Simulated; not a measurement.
# In3As: the cost of one run

Computed with an electronic-structure code (DFT PBEsol, scalar-relativistic, plane waves, PAW, unless a step's input says otherwise).

## Step 1: Starting point

The structure is cubic, space group Pm-3m (No. 221). Conventional cell: a = 4.672 Å, b = 4.672 Å, c = 4.672 Å, α = 90.00°, β = 90.00°, γ = 90.00°. In (site symmetry 4/mmm) is surrounded by 8 In at 3.30 Å and 4 As at 3.30 Å. Around As (site symmetry m-3m) lie 12 In at 3.30 Å.

Coordinates:

```xyz
4
Lattice="4.6717 0.0000 0.0000 0.0000 4.6717 0.0000 0.0000 0.0000 4.6717" Properties=species:S:1:pos:R:3 pbc="T T T"
In    0.0000    2.3358    2.3358
In    2.3358    0.0000    2.3358
In    2.3358    2.3358    0.0000
As    0.0000    0.0000    0.0000
```

The structure comes from the Materials Project (structure only).

## Step 2: A change within a subgroup

Against the listed cell: strain xx, yy, zz, yz, xz, xy = +3.5, +3.5, +3.5, +2.0, -2.0, +2.0 %.

Contents of input.yaml:

```yaml
crystal:
  lattice:
    - [4.8360774544, 0.09343362, -0.09343362]
    - [0.09343362, 4.8360774544, 0.09343362]
    - [-0.09343362, 0.09343362, 4.8360774544]
  atoms:
    - { symbol: In, position: [0.0, 0.5, 0.5] }
    - { symbol: In, position: [0.5, 0.0, 0.5] }
    - { symbol: In, position: [0.5, 0.5, 0.0] }
    - { symbol: As, position: [0.0, 0.0, 0.0] }
basis:
  ecutwfc: 420
kpoints:
  mp_grid: { grid: [9, 9, 9] }
hamiltonian:
  xc: pbesol
scf:
  occupations: { method: gaussian, width: 0.1 }
output:
  forces: true
  stress: true
  eigenvalues: true
  populations: true
```

On the command line:

```console
dft run input.yaml --threads 1 --pin off --max-ram 1331MiB --backend cpu --events-out ev --progress --plain --runs-dir out
```

**Question.** How long does this run take on 1 thread of an x86-64 CPU, shared host, and how much memory does it need?

About 18 s, with a peak of 0.6 GiB.
